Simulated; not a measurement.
# Ni started in the widest void in zincblende InP, 65 atoms, charge 0

Wanted: path and barrier of the jump (PBEsol and HSE06).

All numbers are computed with an electronic-structure code (PAW, plane waves).

### 1 The starting cell

65 atoms (32 In, 32 P, 1 Ni); a = 11.756 Å, b = 11.756 Å, c = 11.756 Å, α = 90.00°, β = 90.00°, γ = 90.00°. All atoms were shaken off their sites by about 0.02 Å along each axis; atoms next to an added one may be pushed further to make room. Defect site 1: (0.375, 0.375, 0.375).

Plan of the steps: (2) PBEsol relaxation at the single k point (¼, ¼, ¼), on 1 × NVIDIA H100 80GB HBM3 with 4 threads of AMD EPYC 7R13; (3) HSE06 single point at the single k point (¼, ¼, ¼), on 1 × NVIDIA H100 80GB HBM3 with 4 threads of AMD EPYC 7R13; (4) PBEsol band at the single k point (¼, ¼, ¼), on 1 × NVIDIA H100 80GB HBM3 with 4 threads of AMD EPYC 7R13; (5) HSE06 single point at the single k point (¼, ¼, ¼), on 1 × NVIDIA H100 80GB HBM3 with 4 threads of AMD EPYC 7R13.

### 2 Relaxation of the positions (PBEsol)

Contents of in.yaml:

```yaml
crystal:
  lattice:
    - [11.756020, 0.000000, 0.000000]
    - [0.000000, 11.756020, 0.000000]
    - [0.000000, 0.000000, 11.756020]
  atoms:
    - { symbol: In, position: [0.001147, 0.999229, 0.999778] }
    - { symbol: In, position: [0.000467, 0.002335, 0.502008] }
    - { symbol: In, position: [0.000224, 0.498304, 0.000846] }
    - { symbol: In, position: [0.998095, 0.499564, 0.501133] }
    - { symbol: In, position: [0.500033, 0.998797, 0.999588] }
    - { symbol: In, position: [0.499982, 0.999108, 0.497598] }
    - { symbol: In, position: [0.499527, 0.498240, 0.999251] }
    - { symbol: In, position: [0.499007, 0.500490, 0.497285] }
    - { symbol: In, position: [0.248053, 0.247521, 0.999775] }
    - { symbol: In, position: [0.249350, 0.249132, 0.502298] }
    - { symbol: In, position: [0.251196, 0.750399, 0.999063] }
    - { symbol: In, position: [0.249885, 0.749629, 0.501738] }
    - { symbol: In, position: [0.750440, 0.247795, 0.002067] }
    - { symbol: In, position: [0.750192, 0.248646, 0.498337] }
    - { symbol: In, position: [0.750455, 0.749373, 0.001594] }
    - { symbol: In, position: [0.749184, 0.751038, 0.499280] }
    - { symbol: In, position: [0.250133, 0.000800, 0.253066] }
    - { symbol: In, position: [0.250893, 0.999743, 0.751530] }
    - { symbol: In, position: [0.249898, 0.500339, 0.249029] }
    - { symbol: In, position: [0.250891, 0.496230, 0.749057] }
    - { symbol: In, position: [0.747811, 0.996137, 0.250595] }
    - { symbol: In, position: [0.749438, 0.000228, 0.748412] }
    - { symbol: In, position: [0.751196, 0.496553, 0.249345] }
    - { symbol: In, position: [0.750251, 0.502192, 0.753796] }
    - { symbol: In, position: [0.998536, 0.248436, 0.248397] }
    - { symbol: In, position: [0.997524, 0.250180, 0.747532] }
    - { symbol: In, position: [0.998819, 0.750706, 0.251583] }
    - { symbol: In, position: [0.001664, 0.751803, 0.747902] }
    - { symbol: In, position: [0.500885, 0.250888, 0.253194] }
    - { symbol: In, position: [0.499697, 0.248806, 0.754183] }
    - { symbol: In, position: [0.501993, 0.751407, 0.250742] }
    - { symbol: In, position: [0.497604, 0.752620, 0.748915] }
    - { symbol: P, position: [0.125997, 0.122244, 0.123130] }
    - { symbol: P, position: [0.126263, 0.124388, 0.623416] }
    - { symbol: P, position: [0.124903, 0.625031, 0.124370] }
    - { symbol: P, position: [0.124772, 0.622259, 0.627276] }
    - { symbol: P, position: [0.626439, 0.123922, 0.124058] }
    - { symbol: P, position: [0.627345, 0.123511, 0.626911] }
    - { symbol: P, position: [0.626910, 0.625762, 0.127457] }
    - { symbol: P, position: [0.623283, 0.625052, 0.624899] }
    - { symbol: P, position: [0.377558, 0.374560, 0.124740] }
    - { symbol: P, position: [0.373904, 0.375363, 0.622830] }
    - { symbol: P, position: [0.376102, 0.874661, 0.124370] }
    - { symbol: P, position: [0.375968, 0.878264, 0.626189] }
    - { symbol: P, position: [0.874837, 0.376259, 0.124496] }
    - { symbol: P, position: [0.875624, 0.373789, 0.623720] }
    - { symbol: P, position: [0.875818, 0.875021, 0.122328] }
    - { symbol: P, position: [0.873994, 0.876273, 0.626440] }
    - { symbol: P, position: [0.376093, 0.127488, 0.373932] }
    - { symbol: P, position: [0.375815, 0.122362, 0.874804] }
    - { symbol: P, position: [0.373265, 0.621877, 0.373111] }
    - { symbol: P, position: [0.379602, 0.624651, 0.872424] }
    - { symbol: P, position: [0.877906, 0.126801, 0.373955] }
    - { symbol: P, position: [0.874094, 0.124260, 0.876210] }
    - { symbol: P, position: [0.874616, 0.625417, 0.373855] }
    - { symbol: P, position: [0.874748, 0.623731, 0.873330] }
    - { symbol: P, position: [0.123606, 0.373827, 0.374500] }
    - { symbol: P, position: [0.123407, 0.374585, 0.875794] }
    - { symbol: P, position: [0.124039, 0.876731, 0.374699] }
    - { symbol: P, position: [0.126007, 0.872388, 0.877032] }
    - { symbol: P, position: [0.627464, 0.374884, 0.373492] }
    - { symbol: P, position: [0.625854, 0.374138, 0.876289] }
    - { symbol: P, position: [0.626165, 0.874880, 0.373392] }
    - { symbol: P, position: [0.624968, 0.875141, 0.876774] }
    - { symbol: Ni, position: [0.376623, 0.373937, 0.375426] }
  symmetry: { detect: false }
kpoints:
  mp_grid: { grid: [1, 1, 1], shift: [0.25, 0.25, 0.25] }
hamiltonian:
  xc: pbesol
scf:
  occupations: { method: fermi_dirac, width: 0.01 }
relax:
  f_tol: 0.03
  max_steps: 80
  escape_saddle: false
  adjacent_minimum: "off"
output:
  forces: true
  eigenvalues: true
  populations: true
```

Launch:

```console
$ dft run in.yaml --threads 4 --pin off --max-ram 42750MiB --runs-dir r --events-out ev --progress --plain --backend cuda --devices 0, --max-vram 37GiB
```

What it wrote:

```text
Pseudopotentials: kind: paw
Functional definition: PBEsol
  exchange = pbesol_x
  correlation = pbesol_c
Crystal: 65 atoms, lattice volume = 1624.729 Å³
Basis set: ecut = 420 eV, 31559 PW (Γ), exchange–correlation on 160×160×160 points (8 copies of the dense FFT grid, shifted against one another)
Bands: 362, of which v1, the nominal top of the filled ones, is band 297 counted from 1 (296 counted from 0)
Symmetry: 1 space group operations
k-points: 1
Non-local potential: In, projectors of the file, l = 0: 2, l = 1: 2, l = 2: 2, l = 3: 2
Non-local potential: P, projectors of the file, l = 0: 2, l = 1: 2, l = 2: 2
Non-local potential: Ni, projectors of the file, l = 0: 3, l = 1: 2, l = 2: 3, l = 3: 1
PAW form: soft (Blöchl's): semilocal exchange-correlation on the pseudo side does not see the compensation charge
PAW frozen core: In, regenerated for the run's functional, and the local potential with it (the file was generated under x = pbe(κ = 0.804, μ = 0.2195149727645171), c = pbe(β = 0.06672455060314922))
PAW frozen core: P, regenerated for the run's functional, and the local potential with it (the file was generated under x = pbe(κ = 0.804, μ = 0.2195149727645171), c = pbe(β = 0.06672455060314922))
PAW frozen core: Ni, regenerated for the run's functional, and the local potential with it (the file was generated under x = pbe(κ = 0.804, μ = 0.2195149727645171), c = pbe(β = 0.06672455060314922))
PAW one-centre angular grid: In, 590 points (default); XC on 64 Gauss nodes
PAW one-centre angular grid: P, 110 points (default); XC on 64 Gauss nodes
PAW one-centre angular grid: Ni, 590 points (default); XC on 64 Gauss nodes
Initial density: superposition of atomic densities (neutral atoms: chi_scale 0, normalization atom), corrected by the library's trained network
Initial wavefunctions: pseudopotential atomic-orbital guess
Functional: x = pbesol(κ = 0.804, μ = 0.12345679012345678), c = pbesol(β = 0.046)
SCF iter   1: F=—  HF=-206310.350469 eV  |F-HF|=—  |Δ(HF+E_count)|=         —  Δρ=9.18e-3  dr2=2.08e0  ethr=1.77e-3  ⟨swp⟩=8.0  Hψ=1538  notcnv=0  defer=8
preconditioner: auto → Resta (q_TF=auto, 2.307 Å⁻¹)  ε∞=3.9  [insulator: Δε(μ)=1.264 eV  Ē_g=12.996 eV  σ=0.010 eV  W_gap=1.00  n_scr=340 (ndim 8)  ℏωp=22.3 eV  f_vac=0.024  D(μ)=0.00/eV (n_scr^D=0)  ε∞_Penn≈3.9]
SCF iter   2: F=—  HF=-206310.612936 eV  |F-HF|=—  |Δ(HF+E_count)|=   2.62e-1  Δρ=3.03e-2  dr2=1.37e1  ethr=3.51e-4  ⟨swp⟩=3.0  Hψ=729  notcnv=0  defer=60  recentre
preconditioner: auto → LDOS  [insulator: Δε(μ)=0.084 eV  Ē_g=12.992 eV  σ=0.010 eV  W_gap=0.97  n_scr=340 (ndim 8)  ℏωp=22.3 eV  f_vac=0.021  D(μ)=6.68/eV (n_scr^D=18)  ε∞_Penn≈3.9  β→1.0]
SCF iter   3: F=—  HF=-206310.172040 eV  |F-HF|=—  |Δ(HF+E_count)|=   4.41e-1  Δρ=7.70e-3  dr2=1.32e0  ethr=3.51e-4  ⟨swp⟩=3.0  Hψ=733  notcnv=0  defer=56
SCF iter   4: F=—  HF=-206309.978726 eV  |F-HF|=—  |Δ(HF+E_count)|=   1.93e-1  Δρ=1.20e-3  dr2=9.06e-2  ethr=2.22e-4  ⟨swp⟩=2.0  Hψ=429  notcnv=0  defer=60
SCF iter   5: F=—  HF=-206309.969575 eV  |F-HF|=—  |Δ(HF+E_count)|=   9.15e-3  Δρ=6.13e-4  dr2=2.99e-2  ethr=1.52e-5  ⟨swp⟩=4.0  Hψ=517  notcnv=0  defer=60
SCF iter   6: F=—  HF=-206309.964584 eV  |F-HF|=—  |Δ(HF+E_count)|=   4.99e-3  Δρ=4.50e-4  dr2=4.13e-3  ethr=5.04e-6  ⟨swp⟩=2.0  Hψ=422  notcnv=0  defer=60
SCF iter   7: F=—  HF=-206309.966085 eV  |F-HF|=—  |Δ(HF+E_count)|=   1.50e-3  Δρ=2.22e-4  dr2=9.89e-4  ethr=6.96e-7  ⟨swp⟩=2.0  Hψ=402  notcnv=0  defer=60
SCF iter   8: F=—  HF=-206309.966056 eV  |F-HF|=—  |Δ(HF+E_count)|=   2.93e-5  Δρ=1.14e-4  dr2=2.97e-4  ethr=1.67e-7  ⟨swp⟩=2.0  Hψ=381  notcnv=0  defer=60
SCF iter   9: F=—  HF=-206309.966046 eV  |F-HF|=—  |Δ(HF+E_count)|=   9.90e-6  Δρ=5.63e-5  dr2=8.78e-5  ethr=4.99e-8  ⟨swp⟩=3.0  Hψ=380  notcnv=0  defer=60
SCF iter  10: F=-206309.966026 eV  HF=-206309.966040 eV  |F-HF|=1.34e-5  |Δ(HF+E_count)|=   5.94e-6  Δρ=2.33e-5  dr2=1.63e-5  ethr=3.79e-9  ⟨swp⟩=12.0  Hψ=1830  notcnv=0
SCF 1 converged in 10 iterations: F = -206309.966026 eV  dr2 = 1.63e-5
relax step   1: F+E_penalty+E_count = -206309.96602640 eV  Δ(F+E_penalty+E_count) = +0.000e0 eV  max|allowed force component| = 8.955e-1 eV/Å  Δτ_max = 0.0000 Å  (10 SCF iters, dr2 threshold 2.25e-5 eV, accepted)
[... from here on, the SCF cycles and remarks between the steps are left out ...]
relax step   2: F+E_penalty+E_count = -206310.33469743 eV  Δ(F+E_penalty+E_count) = -3.687e-1 eV  max|allowed force component| = 2.027e-1 eV/Å  Δτ_max = 0.0964 Å  (7 SCF iters, dr2 threshold 5.01e-5 eV, accepted)
relax step   3: F+E_penalty+E_count = -206310.38573821 eV  Δ(F+E_penalty+E_count) = -5.104e-2 eV  max|allowed force component| = 8.203e-2 eV/Å  Δτ_max = 0.0339 Å  (8 SCF iters, dr2 threshold 2.57e-6 eV, accepted)
relax step   4: F+E_penalty+E_count = -206310.39351665 eV  Δ(F+E_penalty+E_count) = -7.778e-3 eV  max|allowed force component| = 1.359e-1 eV/Å  Δτ_max = 0.0292 Å  (7 SCF iters, accepted)
relax step   5: F+E_penalty+E_count = -206310.48070968 eV  Δ(F+E_penalty+E_count) = -8.719e-2 eV  max|allowed force component| = 4.339e-1 eV/Å  Δτ_max = 0.1970 Å  (9 SCF iters, dr2 threshold 3.03e-6 eV, accepted)
relax step   6: F+E_penalty+E_count = -206310.66007074 eV  Δ(F+E_penalty+E_count) = -1.794e-1 eV  max|allowed force component| = 5.592e-1 eV/Å  Δτ_max = 0.1944 Å  (6 SCF iters, dr2 threshold 1.00e-4 eV, accepted)
relax step   7: F+E_penalty+E_count = -206310.88099435 eV  Δ(F+E_penalty+E_count) = -2.209e-1 eV  max|allowed force component| = 6.243e-1 eV/Å  Δτ_max = 0.1961 Å  (6 SCF iters, dr2 threshold 1.00e-4 eV, accepted)
relax step   8: F+E_penalty+E_count = -206311.11315183 eV  Δ(F+E_penalty+E_count) = -2.322e-1 eV  max|allowed force component| = 5.383e-1 eV/Å  Δτ_max = 0.1950 Å  (6 SCF iters, dr2 threshold 1.00e-4 eV, accepted)
relax step   9: F+E_penalty+E_count = -206311.29965940 eV  Δ(F+E_penalty+E_count) = -1.865e-1 eV  max|allowed force component| = 4.352e-1 eV/Å  Δτ_max = 0.1950 Å  (6 SCF iters, dr2 threshold 1.00e-4 eV, accepted)
relax step  10: F+E_penalty+E_count = -206311.44179487 eV  Δ(F+E_penalty+E_count) = -1.421e-1 eV  max|allowed force component| = 3.379e-1 eV/Å  Δτ_max = 0.1952 Å  (5 SCF iters, dr2 threshold 1.00e-4 eV, accepted)
relax step  11: F+E_penalty+E_count = -206311.55133720 eV  Δ(F+E_penalty+E_count) = -1.095e-1 eV  max|allowed force component| = 2.181e-1 eV/Å  Δτ_max = 0.2000 Å  (7 SCF iters, dr2 threshold 6.88e-5 eV, accepted)
relax step  12: F+E_penalty+E_count = -206311.60511778 eV  Δ(F+E_penalty+E_count) = -5.378e-2 eV  max|allowed force component| = 4.288e-2 eV/Å  Δτ_max = 0.2000 Å  (7 SCF iters, dr2 threshold 1.98e-5 eV, accepted)
relax step  13: F+E_penalty+E_count = -206311.60767956 eV  Δ(F+E_penalty+E_count) = -2.562e-3 eV  max|allowed force component| = 1.870e-2 eV/Å  Δτ_max = 0.0444 Å  (8 SCF iters, accepted)
SCF converged after 8 iterations
Free energy (F): -206311.607680 eV
Harris-Foulkes:  -206311.607680 eV  (|F-HF|=4.36e-8)
Internal energy: -206311.607680 eV  (E = F + TS)
E sigma→0 (E₀):  -206311.607680 eV
Fermi energy:    7.825752 eV
--- Per-component energies (eV) ---
  E_band       = -2159.282513
  E_kinetic    = 10320.431161
  E_local      = -51627.599138  (includes V_loc(G=0)·N_el)
  E_nonlocal   = 13535.558647
  E_hartree    = 20682.301971
  E_xc         = -8855.238793
  E_vxc        = -5233.614704  (∫ρ·V_xc dr)
  E_paw        = -150053.854270  (= ΣΔE_a)
  E_vpaw       = -10518.643945  (= ΣTr[D̂ρ^β])
  E_aug_tail   = 0.001412  (compensation charges beyond the density's cutoff)
  E_ewald      = -40322.429913
  E_core_change = 9.221243  (= ΣΔE_core)
  E_smearing   = -0.000000  (= −TS)
  E_closure    = 0.000000  (closes the sum)
  Σ components = -206311.607680   (vs F -206311.607680, Δ=0.00e0)
--- Forces (eV/Å), atoms counted from 1 ---
  atom   1  In    -0.00033442     0.00281473     0.00001633
  atom   2  In    -0.00040959     0.00185489    -0.00245754
  atom   3  In    -0.00445068    -0.00123728    -0.00219833
  atom   4  In     0.00388816     0.00100214    -0.00305065
  atom   5  In    -0.00133444     0.00025920    -0.00272327
  atom   6  In    -0.00225189     0.00510567    -0.00606516
  atom   7  In     0.00046624     0.00246766    -0.00064081
  atom   8  In    -0.00616342    -0.00664972    -0.00606616
  atom   9  In    -0.00351579    -0.00051350    -0.00095308
  atom  10  In     0.00156202     0.00526401    -0.00312270
  atom  11  In     0.00420881     0.00259582    -0.00430691
  atom  12  In    -0.00318885    -0.00133937     0.00187706
  atom  13  In    -0.00130917     0.00287512    -0.00203178
  atom  14  In    -0.00406876     0.00229805    -0.00282127
  atom  15  In    -0.00357632    -0.00262220     0.00183977
  atom  16  In    -0.00089784     0.00193800    -0.00387076
  atom  17  In    -0.00221717     0.00146368    -0.00577201
  atom  18  In    -0.00090967     0.00222262    -0.00532947
  atom  19  In    -0.00042542    -0.00202275    -0.00055426
  atom  20  In    -0.00074750     0.00428009    -0.00386512
  atom  21  In    -0.00264316     0.00438979    -0.00408547
  atom  22  In    -0.00164858     0.00367914    -0.00358203
  atom  23  In    -0.00194751     0.00270216    -0.00081183
  atom  24  In    -0.00312816     0.00259048    -0.00451098
  atom  25  In     0.00575865     0.00357387    -0.00139190
  atom  26  In    -0.00428049     0.00184512    -0.00214210
  atom  27  In    -0.00559986     0.00151589     0.00219979
  atom  28  In     0.00162800    -0.00245762    -0.00379047
  atom  29  In    -0.00755383     0.00818042     0.00236025
  atom  30  In    -0.00050138     0.00396280    -0.00431620
  atom  31  In     0.00165564    -0.00151616    -0.00282174
  atom  32  In    -0.00424945     0.00255507    -0.00092692
  atom  33  P     -0.00041924    -0.00180494     0.00265085
  atom  34  P     -0.00207723    -0.00948991     0.00858688
  atom  35  P      0.00015942    -0.00082310     0.00102519
  atom  36  P      0.00009686    -0.00160789     0.00544539
  atom  37  P      0.01021355    -0.00740006    -0.00055242
  atom  38  P      0.00434951    -0.00645999     0.00572747
  atom  39  P      0.00534426     0.00194481    -0.00053622
  atom  40  P      0.01019277    -0.00153078     0.00794212
  atom  41  P      0.00418626    -0.00089328     0.00232685
  atom  42  P     -0.00883003     0.00291147     0.01520076
  atom  43  P     -0.00185361    -0.00208321     0.00136635
  atom  44  P     -0.00041036    -0.00062517     0.00317568
  atom  45  P      0.00496890    -0.00232385    -0.00157532
  atom  46  P      0.00113137    -0.00010428     0.00375428
  atom  47  P      0.00351346    -0.00259909     0.00080033
  atom  48  P     -0.00120208    -0.00085632     0.00370925
  atom  49  P     -0.00249213    -0.01870163    -0.00214353
  atom  50  P     -0.00053916    -0.00113195     0.00235635
  atom  51  P      0.00267967     0.00062441    -0.00024016
  atom  52  P     -0.00160259    -0.00107196     0.00396052
  atom  53  P     -0.00000240    -0.00206906     0.00073016
  atom  54  P      0.00144124    -0.00268541     0.00118795
  atom  55  P      0.00461473     0.00239552     0.00110589
  atom  56  P      0.00119441     0.00007511     0.00356857
  atom  57  P     -0.00572285    -0.00182980     0.00027005
  atom  58  P      0.00099188    -0.00177045     0.00619267
  atom  59  P     -0.00050822    -0.00246682     0.00146188
  atom  60  P      0.00091160    -0.00187054     0.00337296
  atom  61  P      0.01247564     0.00557019    -0.00884543
  atom  62  P     -0.00044171    -0.00202309     0.00140672
  atom  63  P     -0.00110208     0.00002492     0.00402906
  atom  64  P      0.00230627     0.00021003     0.00163463
  atom  65  Ni     0.00467080     0.00734368    -0.00315972
  max |Σ_I F_I| component: 5.31e-5 eV/Å
--- Band table (eV) ---
  k-point 0: bands = [... 285 lower levels ..., "6.0106", "6.0476", "6.1715", "6.2524", "6.3024", "6.5917", "6.6268", "6.7360", "6.8193", "6.8268", "7.0640", "7.2835", "8.3680", "8.4596", "8.7857", "8.8500", "8.9028", "9.0741", "9.1431", "9.1599", "9.2183", "9.2851", "9.2925", "9.3040", ... 53 higher levels ...]
--- Relaxed structure (13 steps of the walk, 13 accepted, 0 SCFs on fresh bases) ---
  F+E_penalty+E_count = -206311.60767956 eV   max|allowed force component| = 1.870e-2 eV/Å
  atoms:
    - { symbol: In, position: [0.000633257085759034, 1.0002798610308739, 1.0004109016812144] }
    - { symbol: In, position: [-0.001181228192080476, 0.0003052780983678787, 0.4990486618319379] }
[... 5 atoms left out ...]
    - { symbol: In, position: [0.497981946290552, 0.5109599054816275, 0.4977918837593757] }
[... 1 atom left out ...]
    - { symbol: In, position: [0.23898241363615585, 0.25239151195231657, 0.4980108846332126] }
[... 8 atoms left out ...]
    - { symbol: In, position: [0.2500515174411666, 0.5000389312498443, 0.24983647693200886] }
[... 9 atoms left out ...]
    - { symbol: In, position: [0.49829713446139995, 0.2522733754995869, 0.23881989205273202] }
[... 11 atoms left out ...]
    - { symbol: P, position: [0.37201998548138115, 0.3777767319092715, 0.11933309842628395] }
    - { symbol: P, position: [0.37844399144062174, 0.371556179423978, 0.6193637273903518] }
[... 6 atoms left out ...]
    - { symbol: P, position: [0.3789384745346134, 0.13135230548980173, 0.37867236934687776] }
[... 1 atom left out ...]
    - { symbol: P, position: [0.37183339798488513, 0.6301742908324743, 0.371638000139463] }
[... 13 atoms left out ...]
    - { symbol: Ni, position: [0.4554914878414258, 0.29439499495732097, 0.4556711787881924] }
--- Löwdin populations: 65 sites ---
  site symbol       q [e]
     0     In     12.7302
     1     In     12.7314
     2     In     12.7270
     3     In     12.7294
     4     In     12.7314
     5     In     12.7445
     6     In     12.7294
     7     In     12.8014
     8     In     12.7300
     9     In     12.7906
    10     In     12.7328
    11     In     12.7301
    12     In     12.7300
    13     In     12.7443
    14     In     12.7294
    15     In     12.7303
    16     In     12.7330
    17     In     12.7265
    18     In     12.7224
    19     In     12.7230
    20     In     12.7266
    21     In     12.7385
    22     In     12.7230
    23     In     12.7261
    24     In     12.7300
    25     In     12.7299
    26     In     12.7328
    27     In     12.7295
    28     In     12.7900
    29     In     12.7446
    30     In     12.7302
    31     In     12.7303
    32      P      5.2270
    33      P      5.2177
    34      P      5.2277
    35      P      5.2269
    36      P      5.2177
    37      P      5.2282
    38      P      5.2269
    39      P      5.2186
    40      P      5.2236
    41      P      5.2367
    42      P      5.2259
    43      P      5.2264
    44      P      5.2293
    45      P      5.2269
    46      P      5.2275
    47      P      5.2277
    48      P      5.2332
    49      P      5.2264
    50      P      5.2231
    51      P      5.2270
    52      P      5.2264
    53      P      5.2279
    54      P      5.2270
    55      P      5.2275
    56      P      5.2236
    57      P      5.2293
    58      P      5.2259
    59      P      5.2275
    60      P      5.2372
    61      P      5.2269
    62      P      5.2264
    63      P      5.2277
    64     Ni     17.5703
  spilling = 0.002683 (of n_electrons = 594.000000)
```

It took 16 s on 1 × NVIDIA H100 80GB HBM3 with 4 threads of AMD EPYC 7R13, shared host; peak host memory 1.6 GiB.

Recorded steps of the relaxation:

| accepted step | energy change (eV) | largest force component (eV/Å) | SCF cycles |
| --- | --- | --- | --- |
| 1 | 0.000 | 0.896 | 10 |
| 2 | -0.369 | 0.203 | 7 |
| 3 | -0.420 | 0.082 | 8 |
| 4 | -0.427 | 0.136 | 7 |
| 5 | -0.515 | 0.434 | 9 |
| 6 | -0.694 | 0.559 | 6 |
| 7 | -0.915 | 0.624 | 6 |
| 8 | -1.147 | 0.538 | 6 |
| 9 | -1.334 | 0.435 | 6 |
| 10 | -1.476 | 0.338 | 5 |
| 11 | -1.585 | 0.218 | 7 |
| 12 | -1.639 | 0.043 | 7 |
| 13 | -1.642 | 0.019 | 8 |

Largest shifts, less the median shift:

| atom | shift (Å) | dx | dy | dz |
| --- | --- | --- | --- | --- |
| Ni65 | 1.639 | 0.938 | -0.946 | 0.956 |
| In29 | 0.158 | -0.020 | 0.006 | -0.157 |
| In10 | 0.121 | -0.111 | 0.028 | -0.038 |
| P61 | 0.120 | -0.083 | -0.052 | 0.069 |
| In8 | 0.114 | -0.002 | 0.112 | 0.018 |
| P42 | 0.089 | 0.064 | -0.055 | -0.028 |
| P49 | 0.088 | 0.044 | 0.035 | 0.068 |
| P51 | 0.087 | -0.006 | 0.087 | -0.005 |

The shell about the placed atom Ni65 (Å):

| atom | before (Å) | after (Å) | own shift (Å) |
| --- | --- | --- | --- |
| P49 | 2.897 | 2.303 | 0.079 |
| P42 | 2.909 | 2.312 | 0.081 |
| P61 | 2.949 | 2.316 | 0.117 |
| In10 | 2.572 | 2.640 | 0.137 |
| In8 | 2.517 | 2.641 | 0.124 |
| In29 | 2.508 | 2.645 | 0.172 |
| P38 | 5.108 | 3.488 | 0.013 |
| In30 | 4.908 | 3.528 | 0.064 |

Spacing of the frontier levels at the single k point (¼, ¼, ¼): 1.08 eV (7.284 to 8.368 eV). This point lies off Γ, so the spacing can exceed the gap by much.

[end of part 1 of 4]
